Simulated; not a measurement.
# An N vacancy in wurtzite GaN, 95 atoms, charge +3, part 3 of 4

PAW. The steps go on from the part before.

**4. Nudged elastic band for the jump**

Input file in.yaml:

```yaml
crystal:
  lattice:
    - [9.548238, 0.000000, 0.000000]
    - [0.000000, 11.025355, 0.000000]
    - [0.000000, 0.000000, 10.371236]
  atoms:
    - { symbol: Ga, position: [0.166042, 0.083678, 0.248159] }
    - { symbol: Ga, position: [0.165957, 0.083485, 0.750829] }
    - { symbol: Ga, position: [0.999971, 0.332600, 0.249773] }
    - { symbol: Ga, position: [0.000010, 0.331914, 0.751281] }
    # ... 12 atom lines left out here ...
    - { symbol: Ga, position: [0.500049, 0.583252, 0.207197] }
    # ... 17 atom lines left out here ...
    - { symbol: Ga, position: [0.500128, 0.382684, 0.512823] }
    # ... 1 atom line left out here ...
    - { symbol: Ga, position: [0.301306, 0.683840, 0.512708] }
    # ... 5 atom lines left out here ...
    - { symbol: Ga, position: [0.698712, 0.683795, 0.512749] }
    # ... 15 atom lines left out here ...
    - { symbol: N, position: [0.500043, 0.414660, 0.188185] }
    # ... 2 atom lines left out here ...
    - { symbol: N, position: [0.333087, 0.667023, 0.690385] }
    # ... 4 atom lines left out here ...
    - { symbol: N, position: [0.668623, 0.667889, 0.188078] }
    # ... 13 atom lines left out here ...
    - { symbol: N, position: [0.167470, 0.581711, 0.437117] }
    # ... 8 atom lines left out here ...
    - { symbol: N, position: [0.334284, 0.834676, 0.437154] }
    # ... 5 atom lines left out here ...
  symmetry: { detect: false }
kpoints:
  mp_grid: { grid: [1, 1, 1], shift: [0.25, 0.25, 0.25] }
hamiltonian:
  xc: pbesol
total_charge: 3
scf:
  occupations: { method: fermi_dirac, width: 0.01 }
neb:
  images: 5
  f_tol: 0.06
  max_iterations: 90
  relax_end_points: true
  final_atoms:
    - { symbol: Ga, position: [0.166042, 0.083678, 0.248159] }
    - { symbol: Ga, position: [0.165957, 0.083485, 0.750829] }
    - { symbol: Ga, position: [0.999971, 0.332600, 0.249773] }
    - { symbol: Ga, position: [0.000010, 0.331914, 0.751281] }
    # ... 12 atom lines left out here ...
    - { symbol: Ga, position: [0.500049, 0.583252, 0.207197] }
    # ... 17 atom lines left out here ...
    - { symbol: Ga, position: [0.500128, 0.382684, 0.512823] }
    # ... 1 atom line left out here ...
    - { symbol: Ga, position: [0.301306, 0.683840, 0.512708] }
    # ... 5 atom lines left out here ...
    - { symbol: Ga, position: [0.698712, 0.683795, 0.512749] }
    # ... 15 atom lines left out here ...
    - { symbol: N, position: [0.500000, 0.583330, 0.438150] }
    # ... 2 atom lines left out here ...
    - { symbol: N, position: [0.333087, 0.667023, 0.690385] }
    # ... 4 atom lines left out here ...
    - { symbol: N, position: [0.668623, 0.667889, 0.188078] }
    # ... 13 atom lines left out here ...
    - { symbol: N, position: [0.167470, 0.581711, 0.437117] }
    # ... 8 atom lines left out here ...
    - { symbol: N, position: [0.334284, 0.834676, 0.437154] }
    # ... 5 atom lines left out here ...
```

Started as:

```
> dft run in.yaml --threads 11 --pin off --max-ram 154850MiB --runs-dir r --events-out ev --progress --plain --backend cuda --devices 0, --max-vram 75GiB
```

Standard output:

```text
Pseudopotentials: kind: paw
Functional definition: PBEsol
  exchange = pbesol_x
  correlation = pbesol_c
parallel-image band execution: 3 concurrent image workers
NEB image 0
Crystal: 95 atoms, lattice volume = 1091.808 Å³
Basis set: ecut = 420 eV, 21341 PW (Γ), exchange–correlation on 128×150×144 points (8 copies of the dense FFT grid, shifted against one another)
Bands: 523, of which v1, the nominal top of the filled ones, is band 428 counted from 1 (427 counted from 0)
Symmetry: 1 space group operations
k-points: 1
Non-local potential: Ga, projectors of the file, l = 0: 2, l = 1: 2, l = 2: 3, l = 3: 1
Non-local potential: N, projectors of the file, l = 0: 2, l = 1: 2, l = 2: 1
PAW form: soft (Blöchl's): semilocal exchange-correlation on the pseudo side does not see the compensation charge
PAW frozen core: Ga, regenerated for the run's functional, and the local potential with it (the file was generated under x = pbe(κ = 0.804, μ = 0.2195149727645171), c = pbe(β = 0.06672455060314922))
PAW frozen core: N, regenerated for the run's functional, and the local potential with it (the file was generated under x = pbe(κ = 0.804, μ = 0.2195149727645171), c = pbe(β = 0.06672455060314922))
PAW one-centre angular grid: Ga, 590 points (default); XC on 64 Gauss nodes
PAW one-centre angular grid: N, 110 points (default); XC on 64 Gauss nodes
Initial density: superposition of atomic densities (neutral atoms scaled as one to the charged cell's electrons: chi_scale 0, normalization atom), corrected by the library's trained network
Initial wavefunctions: pseudopotential atomic-orbital guess
Functional: x = pbesol(κ = 0.804, μ = 0.12345679012345678), c = pbesol(β = 0.046)
SCF iter   1: F=—  HF=-197547.379756 eV  |F-HF|=—  |Δ(HF+E_count)|=         —  Δρ=1.72e-2  dr2=4.16e0  ethr=1.77e-3  ⟨swp⟩=6.0  Hψ=1928  notcnv=0
preconditioner: auto → Resta (q_TF=auto, 2.620 Å⁻¹)  ε∞=4.9  [insulator: Δε(μ)=1.910 eV  Ē_g=16.734 eV  σ=0.010 eV  W_gap=1.00  n_scr=330 (ndim 8)  ℏωp=32.9 eV  f_vac=0.009  D(μ)=0.00/eV (n_scr^D=0)  ε∞_Penn≈4.9]
SCF iter   2: F=—  HF=-197546.318444 eV  |F-HF|=—  |Δ(HF+E_count)|=    1.06e0  Δρ=6.12e-3  dr2=9.75e-1  ethr=4.86e-4  ⟨swp⟩=3.0  Hψ=988  notcnv=0  defer=90
SCF iter   3: F=—  HF=-197546.043714 eV  |F-HF|=—  |Δ(HF+E_count)|=   2.75e-1  Δρ=2.45e-3  dr2=1.39e-1  ethr=1.14e-4  ⟨swp⟩=3.0  Hψ=824  notcnv=0  defer=90
SCF iter   4: F=—  HF=-197546.003621 eV  |F-HF|=—  |Δ(HF+E_count)|=   4.01e-2  Δρ=1.44e-3  dr2=2.96e-2  ethr=1.62e-5  ⟨swp⟩=3.0  Hψ=860  notcnv=0  defer=90
SCF iter   5: F=—  HF=-197546.003675 eV  |F-HF|=—  |Δ(HF+E_count)|=   5.36e-5  Δρ=2.64e-4  dr2=1.83e-3  ethr=3.46e-6  ⟨swp⟩=3.0  Hψ=818  notcnv=0  defer=90
SCF iter   6: F=—  HF=-197546.003258 eV  |F-HF|=—  |Δ(HF+E_count)|=   4.16e-4  Δρ=1.01e-4  dr2=1.70e-4  ethr=2.14e-7  ⟨swp⟩=2.0  Hψ=819  notcnv=0  defer=90
SCF iter   7: F=—  HF=-197546.003402 eV  |F-HF|=—  |Δ(HF+E_count)|=   1.44e-4  Δρ=4.13e-5  dr2=1.58e-5  ethr=1.98e-8  ⟨swp⟩=2.0  Hψ=864  notcnv=0  defer=90
SCF iter   8: F=—  HF=-197546.005381 eV  |F-HF|=—  |Δ(HF+E_count)|=   1.98e-3  Δρ=1.98e-5  dr2=3.93e-6  ethr=1.84e-9  ⟨swp⟩=3.0  Hψ=1032  notcnv=0  defer=90
SCF iter   9: F=—  HF=-197546.005381 eV  |F-HF|=—  |Δ(HF+E_count)|=   1.33e-7  Δρ=5.80e-6  dr2=6.03e-7  ethr=4.59e-10  ⟨swp⟩=2.0  Hψ=859  notcnv=0  defer=90
SCF iter  10: F=-197546.005381 eV  HF=-197546.005381 eV  |F-HF|=1.69e-8  |Δ(HF+E_count)|=   2.68e-7  Δρ=1.44e-6  dr2=3.57e-8  ethr=1.17e-11  ⟨swp⟩=4.0  Hψ=1750  notcnv=0
SCF 1 converged in 10 iterations: F = -197546.005381 eV  dr2 = 3.57e-8
NSCF: frozen V_eff on 1 k-points
NEB image 6
SCF iter   1: F=—  HF=-197544.105714 eV  |F-HF|=—  |Δ(HF+E_count)|=         —  Δρ=2.58e-2  dr2=1.61e1  ethr=1.77e-3  ⟨swp⟩=6.0  Hψ=1927  notcnv=0
preconditioner: auto → Resta (q_TF=auto, 2.620 Å⁻¹)  ε∞=4.9  [insulator: Δε(μ)=0.040 eV  Ē_g=16.692 eV  σ=0.010 eV  W_gap=0.76  n_scr=330 (ndim 8)  ℏωp=32.9 eV  f_vac=0.007  D(μ)=41.53/eV (n_scr^D=330)  ε∞_Penn≈4.9]
SCF iter   2: F=—  HF=-197541.744251 eV  |F-HF|=—  |Δ(HF+E_count)|=    2.36e0  Δρ=1.87e-2  dr2=5.21e0  ethr=1.77e-3  ⟨swp⟩=2.0  Hψ=749  notcnv=0  defer=90
SCF iter   3: F=—  HF=-197541.533766 eV  |F-HF|=—  |Δ(HF+E_count)|=   2.10e-1  Δρ=2.02e-2  dr2=1.92e0  ethr=6.09e-4  ⟨swp⟩=2.0  Hψ=749  notcnv=0  defer=90
SCF iter   4: F=—  HF=-197541.284165 eV  |F-HF|=—  |Δ(HF+E_count)|=   2.50e-1  Δρ=1.26e-2  dr2=1.59e0  ethr=2.24e-4  ⟨swp⟩=2.0  Hψ=604  notcnv=0  defer=90
SCF iter   5: F=—  HF=-197541.126816 eV  |F-HF|=—  |Δ(HF+E_count)|=   1.57e-1  Δρ=1.06e-2  dr2=9.28e-1  ethr=1.85e-4  ⟨swp⟩=2.0  Hψ=580  notcnv=0  defer=90
SCF iter   6: F=—  HF=-197541.162325 eV  |F-HF|=—  |Δ(HF+E_count)|=   3.55e-2  Δρ=1.52e-2  dr2=1.55e0  ethr=1.08e-4  ⟨swp⟩=2.0  Hψ=749  notcnv=0  defer=90
SCF iter   7: F=—  HF=-197541.075363 eV  |F-HF|=—  |Δ(HF+E_count)|=   8.70e-2  Δρ=5.08e-3  dr2=1.40e-1  ethr=1.08e-4  ⟨swp⟩=2.0  Hψ=580  notcnv=0  defer=90
SCF iter   8: F=—  HF=-197541.109601 eV  |F-HF|=—  |Δ(HF+E_count)|=   3.42e-2  Δρ=1.27e-2  dr2=1.01e0  ethr=1.64e-5  ⟨swp⟩=2.0  Hψ=580  notcnv=0  defer=90  recentre
NSCF: frozen V_eff on 1 k-points
NEB end point (image 0): max|allowed force component| = 3.274e-3 eV/Å (the criterion of neb.relax_end_points is 1.200e-2)
NEB end point (image 6): max|allowed force component| = 3.148e0 eV/Å (the criterion of neb.relax_end_points is 1.200e-2)
NEB image 0, for its relaxation
Initial density: handed on by an earlier stage of this run
Initial wavefunctions: those handed on with the density
[... from here the SCF cycle lines were not kept, up to the last twenty ...]
preconditioner: auto → Resta (q_TF=auto, 2.620 Å⁻¹)  ε∞=5.0  [insulator: Δε(μ)=1.267 eV  Ē_g=16.409 eV  σ=0.010 eV  W_gap=1.00  n_scr=330 (ndim 8)  ℏωp=32.9 eV  f_vac=0.017  D(μ)=0.00/eV (n_scr^D=0)  ε∞_Penn≈5.0]
NEB image 0
NSCF: frozen V_eff on 1 k-points
NEB end point (image 0): relaxed in 3 SCF iterations, 0.000000 eV lower, largest move of an atom 0.000 Å; not tested for a saddle point
NEB image 6, for its relaxation
preconditioner: auto → Kerker (q_TF=auto, 2.620 Å⁻¹)  [metal: Δε(μ)=0.022 eV  Ē_g=16.364 eV  σ=0.010 eV  W_gap=0.49  n_scr=330 (ndim 8)  ℏωp=32.9 eV  f_vac=0.008  D(μ)=84.72/eV (n_scr^D=978)]
NEB image 6, for its relaxation
preconditioner: auto → Resta (q_TF=auto, 2.620 Å⁻¹)  ε∞=5.0  [insulator: Δε(μ)=0.088 eV  Ē_g=16.389 eV  σ=0.010 eV  W_gap=0.98  n_scr=330 (ndim 8)  ℏωp=32.9 eV  f_vac=0.007  D(μ)=5.27/eV (n_scr^D=18)  ε∞_Penn≈5.0]
NEB image 6, for its relaxation
preconditioner: auto → Resta (q_TF=auto, 2.620 Å⁻¹)  ε∞=5.0  [insulator: Δε(μ)=0.078 eV  Ē_g=16.396 eV  σ=0.010 eV  W_gap=0.96  n_scr=330 (ndim 8)  ℏωp=32.9 eV  f_vac=0.007  D(μ)=7.73/eV (n_scr^D=26)  ε∞_Penn≈5.0]
NEB image 6, for its relaxation
preconditioner: auto → Resta (q_TF=auto, 2.620 Å⁻¹)  ε∞=5.0  [insulator: Δε(μ)=0.496 eV  Ē_g=16.400 eV  σ=0.010 eV  W_gap=1.00  n_scr=330 (ndim 8)  ℏωp=32.9 eV  f_vac=0.007  D(μ)=0.00/eV (n_scr^D=0)  ε∞_Penn≈5.0]
NEB image 6, for its relaxation
preconditioner: auto → Resta (q_TF=auto, 2.620 Å⁻¹)  ε∞=5.0  [insulator: Δε(μ)=1.149 eV  Ē_g=16.421 eV  σ=0.010 eV  W_gap=1.00  n_scr=330 (ndim 8)  ℏωp=32.9 eV  f_vac=0.009  D(μ)=0.00/eV (n_scr^D=0)  ε∞_Penn≈5.0]
NEB image 6, for its relaxation
preconditioner: auto → Resta (q_TF=auto, 2.620 Å⁻¹)  ε∞=5.0  [insulator: Δε(μ)=1.490 eV  Ē_g=16.422 eV  σ=0.010 eV  W_gap=1.00  n_scr=330 (ndim 8)  ℏωp=32.9 eV  f_vac=0.017  D(μ)=0.00/eV (n_scr^D=0)  ε∞_Penn≈5.0]
NEB image 6, for its relaxation
preconditioner: auto → Resta (q_TF=auto, 2.620 Å⁻¹)  ε∞=5.0  [insulator: Δε(μ)=1.215 eV  Ē_g=16.409 eV  σ=0.010 eV  W_gap=1.00  n_scr=330 (ndim 8)  ℏωp=32.9 eV  f_vac=0.017  D(μ)=0.00/eV (n_scr^D=0)  ε∞_Penn≈5.0]
NEB image 6, for its relaxation
preconditioner: auto → Resta (q_TF=auto, 2.620 Å⁻¹)  ε∞=5.0  [insulator: Δε(μ)=1.298 eV  Ē_g=16.410 eV  σ=0.010 eV  W_gap=1.00  n_scr=330 (ndim 8)  ℏωp=32.9 eV  f_vac=0.017  D(μ)=0.00/eV (n_scr^D=0)  ε∞_Penn≈5.0]
NEB image 6, for its relaxation
preconditioner: auto → Resta (q_TF=auto, 2.620 Å⁻¹)  ε∞=5.0  [insulator: Δε(μ)=1.264 eV  Ē_g=16.409 eV  σ=0.010 eV  W_gap=1.00  n_scr=330 (ndim 8)  ℏωp=32.9 eV  f_vac=0.017  D(μ)=0.00/eV (n_scr^D=0)  ε∞_Penn≈5.0]
NEB image 6
preconditioner: auto → Resta (q_TF=auto, 2.620 Å⁻¹)  ε∞=5.0  [insulator: Δε(μ)=1.266 eV  Ē_g=16.409 eV  σ=0.010 eV  W_gap=1.00  n_scr=330 (ndim 8)  ℏωp=32.9 eV  f_vac=0.017  D(μ)=0.00/eV (n_scr^D=0)  ε∞_Penn≈5.0]
NSCF: frozen V_eff on 1 k-points
NEB end point (image 6): relaxed in 82 SCF iterations, 4.938417 eV lower, largest move of an atom 0.689 Å; not tested for a saddle point
NEB image 1
preconditioner: auto → Resta (q_TF=auto, 2.620 Å⁻¹)  ε∞=4.9  [insulator: Δε(μ)=1.798 eV  Ē_g=16.717 eV  σ=0.010 eV  W_gap=1.00  n_scr=330 (ndim 8)  ℏωp=32.9 eV  f_vac=0.008  D(μ)=0.00/eV (n_scr^D=0)  ε∞_Penn≈4.9]
NEB image 2
preconditioner: auto → Resta (q_TF=auto, 2.620 Å⁻¹)  ε∞=4.9  [insulator: Δε(μ)=1.055 eV  Ē_g=16.700 eV  σ=0.010 eV  W_gap=1.00  n_scr=330 (ndim 8)  ℏωp=32.9 eV  f_vac=0.007  D(μ)=0.00/eV (n_scr^D=0)  ε∞_Penn≈4.9]
NEB image 3
preconditioner: auto → Resta (q_TF=auto, 2.620 Å⁻¹)  ε∞=4.9  [insulator: Δε(μ)=0.492 eV  Ē_g=16.692 eV  σ=0.010 eV  W_gap=1.00  n_scr=330 (ndim 8)  ℏωp=32.9 eV  f_vac=0.006  D(μ)=0.00/eV (n_scr^D=0)  ε∞_Penn≈4.9]
NEB image 4
preconditioner: auto → Resta (q_TF=auto, 2.620 Å⁻¹)  ε∞=4.9  [insulator: Δε(μ)=0.744 eV  Ē_g=16.696 eV  σ=0.010 eV  W_gap=1.00  n_scr=330 (ndim 8)  ℏωp=32.9 eV  f_vac=0.006  D(μ)=0.00/eV (n_scr^D=0)  ε∞_Penn≈4.9]
NEB image 5
preconditioner: auto → Resta (q_TF=auto, 2.620 Å⁻¹)  ε∞=4.9  [insulator: Δε(μ)=1.666 eV  Ē_g=16.714 eV  σ=0.010 eV  W_gap=1.00  n_scr=330 (ndim 8)  ℏωp=32.9 eV  f_vac=0.007  D(μ)=0.00/eV (n_scr^D=0)  ε∞_Penn≈4.9]
NEB iter   1: max|band force component| = 2.516e1 eV/Å  barrier→ = 8.3260 eV  barrier← = 8.3252 eV  Δτ_max = 0.1982 Å  (90 SCF iters)
[... from here on, the SCF cycles and remarks between the steps are left out ...]
NEB iter   2: max|band force component| = 8.384e0 eV/Å  barrier→ = 3.7676 eV  barrier← = 3.7668 eV  Δτ_max = 0.1487 Å  (47 SCF iters)
NEB iter   3: max|band force component| = 3.965e0 eV/Å  barrier→ = 2.7949 eV  barrier← = 2.7941 eV  Δτ_max = 0.0740 Å  (45 SCF iters)
NEB iter   4: max|band force component| = 1.587e0 eV/Å  barrier→ = 2.6536 eV  barrier← = 2.6527 eV  Δτ_max = 0.0498 Å  (40 SCF iters)
NEB iter   5: max|band force component| = 1.229e0 eV/Å  barrier→ = 2.6171 eV  barrier← = 2.6162 eV  CI = image 4  Δτ_max = 0.1983 Å  (38 SCF iters)
NEB iter   6: max|band force component| = 5.806e-1 eV/Å  barrier→ = 2.8516 eV  barrier← = 2.8508 eV  CI = image 4  Δτ_max = 0.0673 Å  (43 SCF iters)
NEB iter   7: max|band force component| = 2.181e-1 eV/Å  barrier→ = 2.8579 eV  barrier← = 2.8570 eV  CI = image 4  Δτ_max = 0.0231 Å  (38 SCF iters)
NEB iter   8: max|band force component| = 1.001e-1 eV/Å  barrier→ = 2.8563 eV  barrier← = 2.8554 eV  CI = image 4  Δτ_max = 0.0100 Å  (33 SCF iters)
NEB iter   9: max|band force component| = 4.408e-2 eV/Å  barrier→ = 2.8556 eV  barrier← = 2.8548 eV  CI = image 4  Δτ_max = 0.0284 Å  (30 SCF iters)
NEB iter  10: max|band force component| = 1.354e-1 eV/Å  barrier→ = 2.8534 eV  barrier← = 2.8525 eV  CI = image 4  Δτ_max = 0.0142 Å  (7 SCF iters)
NEB iter  11: max|band force component| = 1.198e-1 eV/Å  barrier→ = 2.8516 eV  barrier← = 2.8508 eV  CI = image 4  Δτ_max = 0.0284 Å  (29 SCF iters)
NEB iter  12: max|band force component| = 1.253e-1 eV/Å  barrier→ = 2.8473 eV  barrier← = 2.8464 eV  CI = image 4  Δτ_max = 0.0568 Å  (30 SCF iters)
NEB iter  13: max|band force component| = 1.760e-1 eV/Å  barrier→ = 2.8354 eV  barrier← = 2.8345 eV  CI = image 4  Δτ_max = 0.1135 Å  (32 SCF iters)
NEB iter  14: max|band force component| = 2.163e-1 eV/Å  barrier→ = 2.8035 eV  barrier← = 2.8026 eV  CI = image 4  Δτ_max = 0.1134 Å  (36 SCF iters)
NEB iter  15: max|band force component| = 2.112e-1 eV/Å  barrier→ = 2.7759 eV  barrier← = 2.7751 eV  CI = image 4  Δτ_max = 0.0569 Å  (38 SCF iters)
NEB iter  16: max|band force component| = 2.506e-1 eV/Å  barrier→ = 2.7723 eV  barrier← = 2.7715 eV  CI = image 4  Δτ_max = 0.0148 Å  (35 SCF iters)
NEB iter  17: max|band force component| = 1.079e-1 eV/Å  barrier→ = 2.7706 eV  barrier← = 2.7698 eV  CI = image 4  Δτ_max = 0.0122 Å  (29 SCF iters)
NEB iter  18: max|band force component| = 9.757e-3 eV/Å  barrier→ = 2.7700 eV  barrier← = 2.7692 eV  CI = image 4  Δτ_max = 0.0000 Å  (374 SCF iters)
SCF converged after 6 iterations
Free energy (F): -197543.235339 eV
Harris-Foulkes:  -197543.235339 eV  (|F-HF|=4.89e-9)
Internal energy: -197543.235339 eV  (E = F + TS)
E sigma→0 (E₀):  -197543.235339 eV
Fermi energy:    10.261662 eV
--- Per-component energies (eV) ---
  E_band       = -422.335380
  E_kinetic    = 11675.843732
  E_local      = -94793.512498  (includes V_loc(G=0)·N_el)
  E_nonlocal   = 22768.067238
  E_hartree    = 43595.491503
  E_xc         = -6041.785337
  E_vxc        = -6312.834903  (∫ρ·V_xc dr)
  E_paw        = -99516.583312  (= ΣΔE_a)
  E_vpaw       = -20950.887569  (= ΣTr[D̂ρ^β])
  E_aug_tail   = 0.001309  (compensation charges beyond the density's cutoff)
  E_ewald      = -75273.501554
  E_core_change = 42.743580  (= ΣΔE_core)
  E_smearing   = -0.000000  (= −TS)
  E_closure    = -0.000000  (closes the sum)
  E_deformation_potential = 53.920450  (in the stress; not in F)
  Σ components = -197543.235339   (vs F -197543.235339, Δ=0.00e0)
--- Forces (eV/Å), atoms counted from 1 ---
  atom   1  Ga     0.00051647     0.00063938     0.00041920
  atom   2  Ga     0.00046993    -0.00000611     0.00050718
[... 12 atoms left out ...]
  atom  15  Ga    -0.00118675    -0.00441124    -0.00225013
[... 1 atom left out ...]
  atom  17  Ga    -0.00901630    -0.00952630     0.00931858
[... 3 atoms left out ...]
  atom  21  Ga    -0.00462572     0.00141497    -0.00079386
[... 13 atoms left out ...]
  atom  35  Ga    -0.00072529     0.00193542    -0.00445932
[... 1 atom left out ...]
  atom  37  Ga     0.00213907    -0.00179958    -0.00019004
[... 5 atoms left out ...]
  atom  43  Ga     0.00033694     0.00502873     0.00339739
[... 15 atoms left out ...]
  atom  59  N      0.00664664     0.00428686    -0.00764180
[... 1 atom left out ...]
  atom  61  N      0.00519028     0.00190799    -0.00108585
  atom  62  N     -0.00066900     0.00078374     0.00110391
[... 4 atoms left out ...]
  atom  67  N      0.00315845    -0.00068535     0.00077066
[... 13 atoms left out ...]
  atom  81  N     -0.00107040     0.00068064    -0.00029029
[... 8 atoms left out ...]
  atom  90  N      0.00049605     0.00079208    -0.00050853
[... 1 atom left out ...]
  atom  92  N     -0.00494314    -0.00196916    -0.00131777
[... 3 atoms left out ...]
  max |Σ_I F_I| component: 9.08e-5 eV/Å
--- Band table (eV) ---
  k-point 0: bands = [... 416 lower levels ..., "8.5895", "8.6404", "8.7395", "8.7744", "8.8653", "8.8969", "8.9773", "9.0143", "9.0906", "9.2391", "9.3525", "9.4369", "11.0864", "11.8134", "12.5797", "12.7741", "13.1865", "13.2572", "13.3164", "13.6310", "13.7474", "13.8644", "13.9454", "13.9889", ... 83 higher levels ...]
--- NEB band (7 images, 18 band iterations, 1014 SCF iterations, 85 more in tests of the images' electronic states and relaxations of end points) ---
  forward barrier  = 2.770042 eV
  backward barrier = 2.769194 eV
  lagrangian_above_aufbau_ev (what the smearing adds, to first order; not taken off the barriers): saddle image -0.000000 eV, end points -0.000000 and -0.000000 eV
  climbing image's point = a first-order saddle point (lowest curvatures found: -3.83 and 2.55 eV/Å²)
  energies are F+E_penalty+E_count in eV, relative to image 0
  image     s (Å)  Δ vs image 0  max|band force component| (eV/Å)
      0    0.0000      0.000000                                 —
      1    0.6069      0.692456                          1.129e-3
      2    1.2136      1.307956                          1.714e-3
      3    1.8201      2.194868                          8.360e-3
  *   4    2.4264      2.770042                          9.757e-3
      5    3.2766      1.356422                          6.949e-3
      6    4.1268      0.000848                                 —
  saddle-point geometry (image 4):
  cell:  # Å, volume = 1091.8082 Å³
    - [9.548238, 0.0, 0.0]
    - [0.0, 11.025355, 0.0]
    - [0.0, 0.0, 10.371236]
  atoms:
    - { symbol: Ga, position: [0.1623923932095609, 0.08359807986329822, 0.25077919740636334] }
    - { symbol: Ga, position: [0.1646583305498424, 0.08217708246038859, 0.7520662293606176] }
[... 14 atoms left out ...]
    - { symbol: Ga, position: [0.5004199860589695, 0.6113581845718311, 0.23696842667256782] }
[... 17 atoms left out ...]
    - { symbol: Ga, position: [0.5033980783873178, 0.39742194586819957, 0.49741205308247793] }
[... 1 atom left out ...]
    - { symbol: Ga, position: [0.30651702319751317, 0.6784892737621129, 0.5081030747648093] }
[... 5 atoms left out ...]
    - { symbol: Ga, position: [0.6844645653734153, 0.6661672101748216, 0.4973927915410477] }
[... 15 atoms left out ...]
    - { symbol: N, position: [0.544838243359502, 0.4968138300440732, 0.35294240195203913] }
[... 2 atoms left out ...]
    - { symbol: N, position: [0.33183909136111295, 0.6667988347629255, 0.6877794772147462] }
[... 4 atoms left out ...]
    - { symbol: N, position: [0.6720190088099237, 0.6761736196959333, 0.17950600167204753] }
[... 13 atoms left out ...]
    - { symbol: N, position: [0.16853467564218388, 0.5788179601289503, 0.43666680125674895] }
[... 8 atoms left out ...]
    - { symbol: N, position: [0.333672305516189, 0.8320121552789412, 0.43544304651749793] }
[... 5 atoms left out; the next input holds them all, rounded ...]
```

Run time: 69 s. Hardware: 1 × NVIDIA H100 80GB HBM3 with 11 threads of AMD EPYC 7R13, shared host; peak host memory 2.3 GiB.

Images of the final band:

```csv
image,path (Å),energy (eV),N59: x,y,z (Å)
0,0.00,0.000,4.775,4.572,1.952
1,0.61,0.692,4.782,4.691,2.404
2,1.21,1.308,4.800,4.826,2.904
3,1.82,2.195,4.971,5.125,3.311
4,2.43,2.770,5.202,5.478,3.660
5,3.28,1.356,5.036,6.021,4.170
6,4.13,0.001,4.775,6.440,4.568
```

At the highest image the nearest atoms to N59 are Ga17 at 1.79 Å, Ga35 at 1.90 Å, Ga15 at 2.25 Å, N87 at 2.59 Å, Ga43 at 2.74 Å.

The barrier read from these images is 2.77 eV, at the single k point (¼, ¼, ¼) in a cell of 95 atoms.

(Continued in part 4 of 4.)
